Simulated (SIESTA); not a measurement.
# CmAs in SIESTA: convergence with EnergyShift

Input of the first run (EnergyShift 0.05); the others differ in this setting and in those tied to it:

CmAs.fdf

```
SystemName                      CmAs
SystemLabel                     CmAs
NumberOfSpecies                 2
NumberOfAtoms                   2
%block ChemicalSpeciesLabel
  1  96 Cm
  2  33 As
%endblock ChemicalSpeciesLabel

LatticeConstant                 1.0 Ang
%block LatticeVectors
     0.0000000000     2.9505000000     2.9505000000
     2.9505000000     0.0000000000     2.9505000000
     2.9505000000     2.9505000000     0.0000000000
%endblock LatticeVectors
AtomicCoordinatesFormat         Fractional
%block AtomicCoordinatesAndAtomicSpecies
     0.5226470000     0.5106780000     0.4838350000  1  Cm
     0.0009230000    -0.0040180000     0.0116200000  2  As
%endblock AtomicCoordinatesAndAtomicSpecies

%block kgrid.MonkhorstPack
    6   0   0  0.0
    0   6   0  0.0
    0   0   6  0.0
%endblock kgrid.MonkhorstPack
XC.Functional                   GGA
XC.Authors                      PBE
PAO.BasisSize                   DZP
PAO.EnergyShift                 0.05 Ry
Mesh.Cutoff                     800 Ry
Spin                            polarized
%block DM.InitSpin
    1   7.000
    2   0.000
%endblock DM.InitSpin
OccupationFunction              FD
ElectronicTemperature           0.05 eV
MaxSCFIterations                200
SCF.MustConverge                false
SCF.Mixer.Method                Pulay
SCF.Mixer.Weight                0.1
SCF.Mixer.History               10
SCF.DM.Tolerance                5.0e-05
SCF.H.Tolerance                 1.0e-03 eV
WriteForces                     true
Charge.Mulliken                 end
%block PAO.Basis
  Cm 7 0.250
  n=6 0 2
    2.850 0.000
  n=7 0 2
    6.292 0.000
  n=6 1 2
    3.490 0.000
  n=7 1 1
    6.292
  n=5 2 2
    1.942 0.000
  n=6 2 2
    7.370 0.000
  n=5 3 2
    3.064 0.000
  As 4
  n=4 0 2
    4.016 0.000
  n=4 1 2
    4.967 0.000
  n=3 2 2
    2.096 0.000
  n=4 2 1
    4.967
%endblock PAO.Basis
```

Potentials or basis: PseudoDojo 0.4 standard with unnamed-code NC actinides (PBE files), DZP (energy shift 0.05 Ry; two zetas on semicore shells).

Command:

```console
$ siesta < CmAs.fdf > CmAs.out 2>&1
```

The cell isn't the ideal one: atoms moved at random, drawn with an rms of 0.05 Å.

Hardware: 1 thread of Arm Neoverse V2 (shared host).

| EnergyShift | energy less the tightest run, at zero smearing (meV/atom) | pressure (GPa) | largest force (eV/Å) | largest site moment (μB) | SCF cycles | CPU time (s) | peak memory (GiB) |
| --- | --- | --- | --- | --- | --- | --- | --- |
| 0.05 | 7442.68 | -14.17 | - | 7.09 | 15 | 71 | 0.28 |
| 0.03 | 4180.40 | -2.65 | 0.689 | 7.10 | 16 | 98 | 0.32 |
| 0.02 | 2614.87 | -4.07 | 0.624 | 7.13 | 17 | 130 | 0.36 |
| 0.01 | 1126.65 | -1.39 | 0.625 | 7.13 | 15 | 160 | 0.4 |
| 0.005 | 474.57 | 1.34 | 0.614 | 7.12 | 13 | 170 | 0.42 |
| 0.003 | 227.53 | 2.10 | 0.613 | 7.13 | 14 | 200 | 0.43 |
| 0.002 | 109.01 | 2.69 | 0.590 | 7.12 | 14 | 230 | 0.45 |
| 0.001 | 0.00 | 3.27 | 0.589 | 7.10 | 13 | 250 | 0.48 |

Against the tightest run, the largest force stays within 0.005 eV/Å from 0.002 on; the largest site moment stays within 0.02 μB from 0.002 on. Not settled before the last step: the energy (to 1 meV/atom), the pressure (to 0.1 GPa). The tightest run that finished is the yardstick and may itself not be fully converged.

Caveat, for the tightest run too: the magnetic or orbital state may not be the lowest; short orbitals over semicore shells can move pressures by several GPa; the basis of atomic orbitals isn't converged, which shifts pressures, moduli and gaps. The state reached can hang on the start; a lower one may exist.
